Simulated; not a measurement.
# MnSe2: from a guess to a relaxed structure, part 2 of 3

Aim: relax a trial structure of MnSe2 and see where it ends.

DFT PBE+D3(BJ), scalar-relativistic, plane waves, PAW. The steps go on from the part before.

**4. Relaxation on the finer mesh**

The end of the coarse run is made exact in the group found at a tolerance of 0.06 Å and reduced to its primitive cell.

Input file input.yaml:

```yaml
crystal:
  lattice:
    - [3.6305346688, 0.0, 0.0]
    - [-1.8152673344, 3.1441352525, 0.0]
    - [0.0, 0.0, 11.6397481255]
  atoms:
    - { symbol: Mn, position: [0.3333333333, 0.6666666667, 0.7425234474], spin: 3.42 }
    - { symbol: Mn, position: [0.6666666667, 0.3333333333, 0.2574765526], spin: 3.42 }
    - { symbol: Se, position: [0.0, 0.0, 0.8627903755] }
    - { symbol: Se, position: [0.6666666667, 0.3333333333, 0.6211049723] }
    - { symbol: Se, position: [0.0, 0.0, 0.1372096245] }
    - { symbol: Se, position: [0.3333333333, 0.6666666667, 0.3788950277] }
basis:
  ecutwfc: 420
kpoints:
  mp_grid: { grid: [12, 12, 4] }
hamiltonian:
  xc: pbe
  dispersion: d3bj
scf:
  occupations: { method: gaussian, width: 0.1 }
output:
  forces: true
  stress: true
  eigenvalues: true
  populations: true
  write_density: true
  write_potential: true
  elf: true
  volumetric_format: npy
magnetization:
  spin_polarized: true
relax:
  adjacent_minimum: "off"
  f_tol: 0.01
  max_steps: 80
  cell: { stress_tol: 0.05 }
```

Command:

```bash
dft run input.yaml --threads 1 --pin off --max-ram 2560MiB --backend cpu --events-out ev --progress --plain --runs-dir out
```

Standard output:

```text
Warning: RAYON_NUM_THREADS=1 ignored (pool sized by the plan → 1); use --threads N
Engine: dft, aarch64-unknown-linux-gnu
Pseudopotentials: kind: paw
Pseudopotential: Mn, paw, valence charge 15, recommended cutoff 420 eV (normal), Mn.paw
Pseudopotential: Se, paw, valence charge 16, recommended cutoff 420 eV (normal), Se.paw
Functional definition: PBE
  parameter kappa = 0.804
  parameter beta = 0.06672455060314922
  exchange = pbe_x(kappa = kappa, mu = beta*pi^2/3)
  correlation = pbe_c(beta = beta)
Crystal: 6 atoms, lattice volume = 132.866 Å³
Basis set: ecut = 420 eV, 2535 PW (Γ), exchange–correlation on 50×50×160 points (8 copies of the dense FFT grid, shifted against one another)
Bands: 61, of which v1, the nominal top of the filled ones, is band 47 counted from 1 (46 counted from 0)
Symmetry: 12 space group operations
Space group: P-3m1 (ITA 164), of the structure as read, at distance tolerance 5.1e-5 Å
Magnetic group: BNS 164.85 (UNI 1315), of the structure as read, at distance tolerance 5.1e-5 Å
k-points: 69 of 576
Non-local potential: Mn, projectors of the file, l = 0: 3, l = 1: 2, l = 2: 3, l = 3: 1
Non-local potential: Se, projectors of the file, l = 0: 2, l = 1: 2, l = 2: 3, l = 3: 1
PAW form: soft (Blöchl's): semilocal exchange-correlation on the pseudo side does not see the compensation charge
PAW one-centre angular grid: Mn, 590 points (default); XC on 64 Gauss nodes
PAW one-centre angular grid: Se, 590 points (default); XC on 64 Gauss nodes
Initial density: superposition of atomic densities (chi_scale 0.1, normalization cell, long waves kept (reshape's long-wave potential 0.07 eV rms))
Starting moments: Σ|m| = 6.84 μB on 2 of 6 sites
Initial wavefunctions: pseudopotential atomic-orbital guess
Functional: x = pbe(κ = 0.804, μ = 0.2195149727645171), c = pbe(β = 0.06672455060314922)
SCF iter   1: F=—  HF=-29679.062918 eV  |F-HF|=—  |Δ(HF+E_count)|=         —  Δρ=4.63e-2 (↑4.63e-2 ↓3.50e-2)  dr2=1.64e1  dr2_m=2.37e-1  M=5.936 μB ∫|m|=7.215 μB  β_m=0.30  ethr=3.10e-3  ⟨swp⟩=5.6  Hψ=28722  notcnv=0  defer=92
Mixer restart at iter 1: flushing history
preconditioner: auto → Kerker (q_TF=auto, 2.575 Å⁻¹)  [metal: Δε(μ)=0.005 eV  Ē_g=9.049 eV  σ=0.100 eV  W_gap=0.03  n_scr=50 (ndim 8)  ℏωp=19.9 eV  f_vac=0.065  D(μ)=4.34/eV (n_scr^D=38)]
spin=Collinear: Kerker preconditioning applied to the charge; magnetization (m = ρ↑ − ρ↓) channel mixes plain (no charge-response kernel on spin).
SCF iter   2: F=—  HF=-29679.811590 eV  |F-HF|=—  |Δ(HF+E_count)|=   7.49e-1  Δρ=2.25e-2 (↑2.25e-2 ↓2.16e-2)  dr2=6.63e0  dr2_m=1.11e-1  M=5.935 μB ∫|m|=7.156 μB  β_m=0.44  ethr=3.10e-3  ⟨swp⟩=3.0  Hψ=13357  notcnv=0  defer=808
SCF iter   3: F=—  HF=-29679.411852 eV  |F-HF|=—  |Δ(HF+E_count)|=   4.00e-1  Δρ=1.18e-2 (↑1.07e-2 ↓1.18e-2)  dr2=2.33e0  dr2_m=2.28e-2  M=5.918 μB ∫|m|=7.114 μB  β_m=0.56  ethr=3.10e-3  ⟨swp⟩=2.2  Hψ=10891  notcnv=0  defer=817
SCF iter   4: F=—  HF=-29678.668613 eV  |F-HF|=—  |Δ(HF+E_count)|=   7.43e-1  Δρ=9.33e-3 (↑9.33e-3 ↓7.12e-3)  dr2=3.83e-1  dr2_m=3.61e-3  M=5.960 μB ∫|m|=7.082 μB  β_m=0.78  ethr=2.48e-3  ⟨swp⟩=2.7  Hψ=11882  notcnv=0  defer=817
SCF iter   5: F=—  HF=-29678.925260 eV  |F-HF|=—  |Δ(HF+E_count)|=   2.57e-1  Δρ=3.08e-3 (↑2.32e-3 ↓3.08e-3)  dr2=5.31e-2  dr2_m=5.39e-3  M=6.025 μB ∫|m|=7.204 μB  β_m=0.87  ethr=4.07e-4  ⟨swp⟩=2.5  Hψ=12779  notcnv=0  defer=840
SCF iter   6: F=—  HF=-29678.927106 eV  |F-HF|=—  |Δ(HF+E_count)|=         —  Δρ=4.40e-3 (↑4.40e-3 ↓9.00e-4)  dr2=4.10e-2  dr2_m=5.87e-3  M=6.060 μB ∫|m|=7.344 μB  β_m=0.87  ethr=5.64e-5  ⟨swp⟩=2.0  Hψ=15406  notcnv=0  defer=840
SCF iter   7: F=—  HF=-29678.925991 eV  |F-HF|=—  |Δ(HF+E_count)|=   1.11e-3  Δρ=1.80e-3 (↑1.80e-3 ↓9.59e-4)  dr2=1.54e-2  dr2_m=2.99e-4  M=6.062 μB ∫|m|=7.366 μB  β_m=0.94  ethr=4.37e-5  ⟨swp⟩=2.6  Hψ=14902  notcnv=0  defer=840
SCF iter   8: F=—  HF=-29678.926178 eV  |F-HF|=—  |Δ(HF+E_count)|=   1.87e-4  Δρ=6.52e-4 (↑4.99e-4 ↓6.52e-4)  dr2=3.93e-3  dr2_m=1.67e-5  M=6.062 μB ∫|m|=7.372 μB  β_m=0.97  ethr=1.64e-5  ⟨swp⟩=1.3  Hψ=8595  notcnv=0  defer=840
SCF iter   9: F=—  HF=-29678.926913 eV  |F-HF|=—  |Δ(HF+E_count)|=   7.34e-4  Δρ=2.97e-4 (↑1.76e-4 ↓2.97e-4)  dr2=8.48e-4  dr2_m=7.83e-6  M=6.061 μB ∫|m|=7.370 μB  β_m=0.98  ethr=4.19e-6  ⟨swp⟩=2.8  Hψ=13914  notcnv=0  defer=840
SCF iter  10: F=—  HF=-29678.927083 eV  |F-HF|=—  |Δ(HF+E_count)|=   1.70e-4  Δρ=1.01e-4 (↑5.11e-5 ↓1.01e-4)  dr2=9.34e-5  dr2_m=3.75e-6  M=6.059 μB ∫|m|=7.365 μB  β_m=0.99  ethr=9.03e-7  ⟨swp⟩=2.2  Hψ=13747  notcnv=0  defer=839
SCF iter  11: F=—  HF=-29678.927094 eV  |F-HF|=—  |Δ(HF+E_count)|=   1.15e-5  Δρ=1.01e-4 (↑1.01e-4 ↓7.82e-5)  dr2=5.82e-5  dr2_m=2.53e-7  M=6.060 μB ∫|m|=7.365 μB  β_m=0.85  ethr=9.93e-8  ⟨swp⟩=2.1  Hψ=13154  notcnv=0  defer=827
SCF iter  12: F=—  HF=-29678.927093 eV  |F-HF|=—  |Δ(HF+E_count)|=   7.98e-7  Δρ=6.05e-5 (↑6.05e-5 ↓3.29e-5)  dr2=1.63e-5  dr2_m=3.05e-7  M=6.060 μB ∫|m|=7.365 μB  β_m=0.79  ethr=6.19e-8  ⟨swp⟩=2.0  Hψ=12814  notcnv=0  defer=827
SCF iter  13: F=—  HF=-29678.927092 eV  |F-HF|=—  |Δ(HF+E_count)|=   1.01e-6  Δρ=2.34e-5 (↑2.34e-5 ↓1.68e-5)  dr2=2.66e-6  dr2_m=3.60e-8  M=6.060 μB ∫|m|=7.366 μB  β_m=0.90  ethr=1.73e-8  ⟨swp⟩=2.5  Hψ=13106  notcnv=0  defer=827
SCF iter  14: F=—  HF=-29678.927093 eV  |F-HF|=—  |Δ(HF+E_count)|=   1.06e-6  Δρ=5.77e-6 (↑5.71e-6 ↓5.77e-6)  dr2=6.25e-7  dr2_m=2.79e-9  M=6.060 μB ∫|m|=7.366 μB  β_m=0.95  ethr=2.83e-9  ⟨swp⟩=2.0  Hψ=10235  notcnv=0  defer=823
SCF iter  15: F=—  HF=-29678.927094 eV  |F-HF|=—  |Δ(HF+E_count)|=   2.29e-7  Δρ=2.71e-6 (↑1.90e-6 ↓2.71e-6)  dr2=9.95e-8  dr2_m=7.47e-10  M=6.060 μB ∫|m|=7.366 μB  β_m=0.97  ethr=6.65e-10  ⟨swp⟩=2.0  Hψ=10572  notcnv=0  defer=823
SCF iter  16: F=—  HF=-29678.927094 eV  |F-HF|=—  |Δ(HF+E_count)|=   6.23e-8  Δρ=4.87e-6 (↑4.82e-6 ↓4.87e-6)  dr2=1.79e-7  dr2_m=4.63e-10  M=6.060 μB ∫|m|=7.366 μB  β_m=0.99  ethr=1.06e-10  ⟨swp⟩=2.0  Hψ=10530  notcnv=0  defer=823
SCF iter  17: F=-29678.927094 eV  HF=-29678.927094 eV  |F-HF|=4.87e-8  |Δ(HF+E_count)|=   8.88e-9  Δρ=2.49e-6 (↑2.49e-6 ↓1.93e-6)  dr2=5.17e-8  dr2_m=1.68e-10  M=6.060 μB ∫|m|=7.366 μB  ethr=1.06e-10  ⟨swp⟩=12.7  Hψ=55869  notcnv=0
WARN: dispersion: an atom stands within reach of a switch of its C6 between two reference coordination numbers of its element: through that C6 alone, e_disp changes by 0.025 eV or more while the distances to its neighbours run over a stretch of 0.05 Å that contains this geometry (sites counted from 0 in the run's list of atoms or, in a supercell that it derives, in that cell's: here a list of 6) — site 0 (Mn): coordination number 5.712 (about 5.50 to 5.92 with every neighbour 0.05 Å farther or nearer), switch near 5.763 between the references 1.641 (weight 0.97) and 9.885 (weight 0.03), e_disp changing by some 0.21 eV; site 1 (Mn): coordination number 5.712 (about 5.50 to 5.92 with every neighbour 0.05 Å farther or nearer), switch near 5.763 between the references 1.641 (weight 0.97) and 9.885 (weight 0.03), e_disp changing by some 0.21 eV; some 0.43 eV in sum. This is how the published method behaves, and the energy and the forces stay consistent. Where you compare this geometry's total energy with another's, compare their components.e_disp too, and, where the geometries are yours to choose, keep both on one side of the switch, which a site's coordination number tells: a relaxation that ends in reach of it can search the other side under relax.adjacent_minimum: search, except where no move that the cell, the constraints and the symmetry allow carries the atom there
SCF 1 converged in 17 iterations: F = -29678.927094 eV  dr2 = 5.17e-8
relax step   1: F+E_penalty+E_count = -29678.92709367 eV  Δ(F+E_penalty+E_count) = +0.000e0 eV  max|allowed force component| = 1.077e-2 eV/Å  Δτ_max = 0.0000 Å  P = -0.129 GPa  Ω = 132.866 Å³  (17 SCF iters, dr2 threshold 1.00e-7 eV, accepted)
[... from here on, the SCF cycles and remarks between the steps are left out ...]
relax step   2: F+E_penalty+E_count = -29678.91608925 eV  Δ(F+E_penalty+E_count) = +1.100e-2 eV  max|allowed force component| = 6.881e-1 eV/Å  Δτ_max = 0.0465 Å  P = +6.271 GPa  Ω = 132.760 Å³  energy of the carried Pulay correction = +1.444e-5 eV  (11 SCF iters, dr2 threshold 2.11e-7 eV, rejected (line search))
relax step   3: F+E_penalty+E_count = -29678.92756974 eV  Δ(F+E_penalty+E_count) = -4.761e-4 eV  max|allowed force component| = 1.956e-2 eV/Å  Δτ_max = 0.0183 Å  P = -0.115 GPa  Ω = 133.234 Å³  energy of the carried Pulay correction = -4.984e-5 eV  (14 SCF iters, accepted)
relax step   4: F+E_penalty+E_count = -29678.92784720 eV  Δ(F+E_penalty+E_count) = -2.775e-4 eV  max|allowed force component| = 5.634e-2 eV/Å  Δτ_max = 0.0049 Å  P = +0.337 GPa  Ω = 133.104 Å³  energy of the carried Pulay correction = -3.224e-5 eV  (8 SCF iters, dr2 threshold 1.23e-7 eV, accepted)
relax step   5: F+E_penalty+E_count = -29678.91917596 eV  Δ(F+E_penalty+E_count) = +8.671e-3 eV  max|allowed force component| = 4.097e-1 eV/Å  Δτ_max = 0.0043 Å  P = -3.802 GPa  Ω = 133.794 Å³  energy of the carried Pulay correction = -1.254e-4 eV  (9 SCF iters, dr2 threshold 4.50e-7 eV, rejected (line search))
relax step   6: F+E_penalty+E_count = -29678.92828822 eV  Δ(F+E_penalty+E_count) = -4.410e-4 eV  max|allowed force component| = 3.097e-2 eV/Å  Δτ_max = 0.0057 Å  P = -0.306 GPa  Ω = 133.156 Å³  energy of the carried Pulay correction = -3.927e-5 eV  (14 SCF iters, accepted)
relax step   7: F+E_penalty+E_count = -29678.92847494 eV  Δ(F+E_penalty+E_count) = -1.867e-4 eV  max|allowed force component| = 1.473e-2 eV/Å  Δτ_max = 0.0038 Å  P = -0.062 GPa  Ω = 133.172 Å³  energy of the carried Pulay correction = -4.139e-5 eV  (7 SCF iters, dr2 threshold 3.78e-7 eV, accepted)
relax step   8: F+E_penalty+E_count = -29678.92850154 eV  Δ(F+E_penalty+E_count) = -2.661e-5 eV  max|allowed force component| = 6.838e-3 eV/Å  Δτ_max = 0.0016 Å  P = +0.011 GPa  Ω = 133.244 Å³  energy of the carried Pulay correction = -5.118e-5 eV  (9 SCF iters, dr2 threshold 1.56e-8 eV, accepted)
relax step   9: F+E_penalty+E_count = -29678.92855347 eV  Δ(F+E_penalty+E_count) = -5.193e-5 eV  max|allowed force component| = 6.835e-3 eV/Å  Δτ_max = 0.0000 Å  P = +0.011 GPa  Ω = 133.244 Å³  stress off target by 1.15e-2 GPa  SCF on the basis re-selected at this cell (its energy is not comparable with the rows above)  (11 SCF iters)
basis re-selected at this cell: Δ(F+E_penalty+E_count) = -5.193e-5 eV, ΔP = -0.000 GPa vs the last step (what re-selecting the basis moved, of the pressure what is left beyond the Pulay correction that the steps carried, after the strain that the cell walked since its last selection, with what the two solves' SCF thresholds leave and, on support functions, any second-order correction that the steps lacked; it is no measure of the basis error at this ecutwfc). This SCF's stress stands 1.15e-2 GPa from its target on what of the cell is left free (relax.cell.stress_tol is 5.00e-2 GPa) and its largest allowed force component is 6.84e-3 eV/Å (relax.f_tol is 1.00e-2 eV/Å): within both
an SCF from antiferromagnetic starting moments (-3.42, 3.42, 0.00, 0.00, 0.00, 0.00 Bohr magnetons, atom by atom) was not made, so that it is not known whether that order lies lower: the deck asks for what bars it, or types moments that do (magnetization.spin_polarized, in the input reference, names some of the keys), or the run goes by scf.lower_state_search: light, the default, which as a rule tries one only behind a close that has lost an order of both signs, or on which an open d or half-filled 4f shell of a PAW file has lost a moment that was set nearer to Hund's than to what is left; or, under a Hubbard U, one that names an f shell that the input leaves bare beside given moments, or a larger moment for a shell of low spin that is given one. standard, with a start from the atoms, tries one behind each close (in a relaxation, ahead of its steps or at their end). To set out from that order, type those moments (crystal.atoms[].spin; where shells were raised to Hund's moment, beside crystal.symmetry.detect: false) under scf.lower_state_search: light. The bands of the close that named these starting moments, or of the one ahead of a search that led to it (under cold or Methfessel-Paxton smearing those of the Gaussian ahead of it) read a cost of +16.11 meV for the turn to them, carried on from a small turn (+16.11 by the pairs of d shells alone)
SCF converged after 11 iterations
Magnetization: 6.0431 μB (50.0216 up, 43.9784 down)
Absolute magnetization: 7.3241 μB (∫|ρ↑−ρ↓|, with the PAW one-centre terms)
Spin contamination: 0.4167 ħ² per cell (⟨S²⟩ above its minimum at these occupations)
Per-site moments (μB) at R_I (Å): [(3.1208169162890025, 1.0403421643496946), (3.120816916289003, 1.0403421643496944), (-0.10618013555225943, 1.0403421643496946), (-0.11514015108173885, 1.0434525724460375), (-0.10618013555225995, 1.0403421643496944), (-0.11514015108173924, 1.0434525724460384)]
Free energy (F): -29678.928553 eV
Harris-Foulkes:  -29678.928553 eV  (|F-HF|=1.46e-11)
Internal energy: -29678.917930 eV  (E = F + TS)
E sigma→0 (E₀):  -29678.923242 eV
Entropy (-TS):   -0.010624 eV (-1.771 meV/atom)
Fermi energy:    9.071435 eV
--- Per-component energies (eV) ---
  E_band       = -2149.115335
  E_kinetic    = 1072.366806
  E_local      = -15203.839455  (includes V_loc(G=0)·N_el)
  E_nonlocal   = -1893.200068
  E_hartree    = 7140.124548
  E_xc         = -640.452904
  E_vxc        = -678.652698  (∫ρ·V_xc dr)
  E_paw        = -10248.478574  (= ΣΔE_a)
  E_vpaw       = 273.963563  (= ΣTr[D̂ρ^β])
  E_aug_tail   = -0.002419  (compensation charges beyond the density's cutoff)
  E_ewald      = -9903.138487
  E_disp       = -2.297377  (pairwise vdW)
  E_smearing   = -0.010624  (= −TS)
  E_closure    = -0.000000  (closes the sum)
  Σ components = -29678.928553   (vs F -29678.928553, Δ=0.00e0)
--- Forces (eV/Å), atoms counted from 1 ---
  atom   1  Mn     0.00000000     0.00000000    -0.00522289
  atom   2  Mn     0.00000000    -0.00000000     0.00522289
  atom   3  Se     0.00000000     0.00000000    -0.00448809
  atom   4  Se     0.00000000    -0.00000000     0.00683504
  atom   5  Se     0.00000000    -0.00000000     0.00448809
  atom   6  Se     0.00000000     0.00000000    -0.00683504
  max |Σ_I F_I| component: 1.73e-18 eV/Å
--- Stress (GPa, compression-positive) ---
        0.011477       0.000000      -0.000000
        0.000000       0.011477       0.000000
        0.000000       0.000000       0.009876
  P = ⅓ Tr σ = 0.0109 GPa (0.109 kbar)
--- Band table (eV; the first three rows and the last of 138) ---
  k-point 0 ↑: bands = ["-72.5397", "-72.5397", "-41.2626", "-41.2626", "-41.2626", "-41.2626", "-41.2591", "-41.2591", "-38.5978", "-38.5965", "-38.5965", "-38.5959", "-38.5959", "-38.5953", "-38.5853", "-38.5853", "-38.5853", "-38.5853", "-38.5703", "-38.5703", "-38.5701", "-38.5701", "-38.5682", "-38.5680", "-38.5659", "-38.5659", "-38.5655", "-38.5655", "-5.1248", "-4.7714", "-4.0282", "-3.4473", "3.3496", "4.6520", "5.1576", "5.1576", "5.1591", "5.1591", "6.2196", "6.2196", "6.2238", "6.2238", "6.6575", "6.7538", "7.4345", "9.0131", "9.0131", "9.0285", "9.0285", "9.5720", "10.5707", "10.5707", "10.5972", "10.5972", "13.9397", "14.1861", "14.2794", "15.6455", "16.8620", "16.8620", "17.0921"]
[... 3 lines left out ...]
--- Relaxed structure (8 steps of the walk, 6 accepted, 1 SCFs on fresh bases) ---
  F+E_penalty+E_count = -29678.92855347 eV   max|allowed force component| = 6.835e-3 eV/Å   (the final SCF, on the basis selected at the relaxed cell)
  cell:  # Å, volume = 133.2443 Å³
    - [3.6201915545649497, 1.4644753678886718e-33, 3.438942201935168e-18]
    - [-1.8100957772824748, 3.1351778528191256, -1.7194711009675877e-18]
    - [1.102548927370915e-17, -9.811433981624855e-33, 11.739647124796699]
  atoms:
    - { symbol: Mn, position: [0.3333333333333332, 0.6666666666666664, 0.7427873183992386] }
    - { symbol: Mn, position: [0.6666666666666665, 0.3333333333333332, 0.257212681600761] }
    - { symbol: Se, position: [1.1836757070862372e-19, -7.247406854423564e-33, 0.8630138544866122] }
    - { symbol: Se, position: [0.6666666666666665, 0.3333333333333332, 0.6214167911536318] }
    - { symbol: Se, position: [-1.1836757070862352e-19, 7.105330030395539e-33, 0.13698614551338748] }
    - { symbol: Se, position: [0.3333333333333332, 0.6666666666666664, 0.378583208846368] }
--- Löwdin populations: 6 sites ---
  site symbol       q [e]    m [muB]
     0     Mn     14.1351     3.3227
     1     Mn     14.1351     3.3227
     2     Se     16.3409    -0.1559
     3     Se     16.3412    -0.1681
     4     Se     16.3409    -0.1559
     5     Se     16.3412    -0.1681
  spilling = 0.003888 (of n_electrons = 94.000000)
```

Run time: 11 min. Hardware: 1 thread of Arm Neoverse V2, shared host; peak memory 0.98 GiB.

Relaxation path:

```csv
step,energy from step 1 (eV/cell),largest force component (eV/Å),pressure (GPa),volume (Å³)
1,0.0000,0.0108,-0.13,132.87
2,0.0110,0.6881,6.27,132.76
3,-0.0005,0.0196,-0.12,133.23
4,-0.0008,0.0563,0.34,133.10
5,0.0079,0.4097,-3.80,133.79
6,-0.0012,0.0310,-0.31,133.16
7,-0.0014,0.0147,-0.06,133.17
8,-0.0014,0.0068,0.01,133.24
9,-0.0015,0.0068,0.01,133.24
```

Step 1 is the start. Step 9 repeats the geometry before it on a plane-wave basis chosen anew for that cell, so its energy need not be comparable with the rows above. Steps 2, 5 were tried and not accepted.

|  | before | after | change |
| --- | --- | --- | --- |
| a (Å) | 3.631 | 3.620 | -0.3 % |
| b (Å) | 3.631 | 3.620 | -0.3 % |
| c (Å) | 11.640 | 11.740 | +0.9 % |
| volume (Å³/atom) | 22.14 | 22.21 | +0.3 % |
| shortest distance (Å) | 2.521 | 2.522 | +0.1 % |
| space group (0.01 Å) | P-3m1 | P-3m1 | same |

The run keeps the 12 symmetry operations of the start, so it could not have lowered the symmetry.

Per atom:

| atom | moment in the atom's sphere (μB) | Löwdin electrons |
| --- | --- | --- |
| Mn1 | 3.12 | 14.14 |
| Mn2 | 3.12 | 14.14 |
| Se3 | -0.11 | 16.34 |
| Se4 | -0.12 | 16.34 |
| Se5 | -0.11 | 16.34 |
| Se6 | -0.12 | 16.34 |

The Löwdin counts miss 0.37 of the 94 electrons, which the atomic orbitals do not span, so they are no charges.

Density in a lattice plane of the grid's cell (edges 3.62 and 11.74 Å, at 0.333 of the third edge), which holds Mn and Se.

Ten even steps from '0' (0.01 e/Å³) to '9' (22.08 e/Å³):
```
00000000
00000000
00000000
00000000
00000000
00000000
00000630
00001850
00000000
00000000
00000000
00000000
00000000
00000210
00001960
00000100
00000000
00000000
00000000
00000000
```
Columns run along the first of these edges and rows up along the second, over one cell in 8 and 20 even steps from the bottom left corner. Atoms in the plane (fractional): Mn at (0.67, 0.26), Se at (0.67, 0.62).

ELF in the same plane.

Ten even steps from '0' (0.01) to '9' (0.86):
```
35520001
78861003
78862003
56641002
11112322
31157777
72388458
71388459
40169998
01003552
46630001
78862113
77762113
34423762
12215993
56632432
78873114
78862013
35520001
00000000
```
Columns run along the first of these edges and rows up along the second, over one cell in 8 and 20 even steps from the bottom left corner. Atoms in the plane (fractional): Mn at (0.67, 0.26), Se at (0.67, 0.62).

Both are smooth fields of the valence electrons: close to the nuclei they are not physical.

Spin density (up less down) in a lattice plane of the grid's cell (edges 3.62 and 11.74 Å, at 0.333 of the third edge), which holds Mn and Se.

Ten even steps from '0' (-0.04 e/Å³) to '9' (5.05 e/Å³):
```
00000000
00000000
00000000
00000000
00000000
00000000
00000000
00000000
00000000
00000000
00000000
00000000
00000000
00000320
00002960
00000110
00000000
00000000
00000000
00000000
```
Columns run along the first of these edges and rows up along the second, over one cell in 8 and 20 even steps from the bottom left corner. Atoms in the plane (fractional): Mn at (0.67, 0.26), Se at (0.67, 0.62).

Maxima of ELF outside the ion cores: 0.86 beside Se, off the lines to its neighbours, 0.9 Å from Se; 0.85 in the shell around Se, 0.8 Å from Se; 0.81 on the Se–Mn line, 0.9 Å from Se.

(Continued in part 3 of 3.)
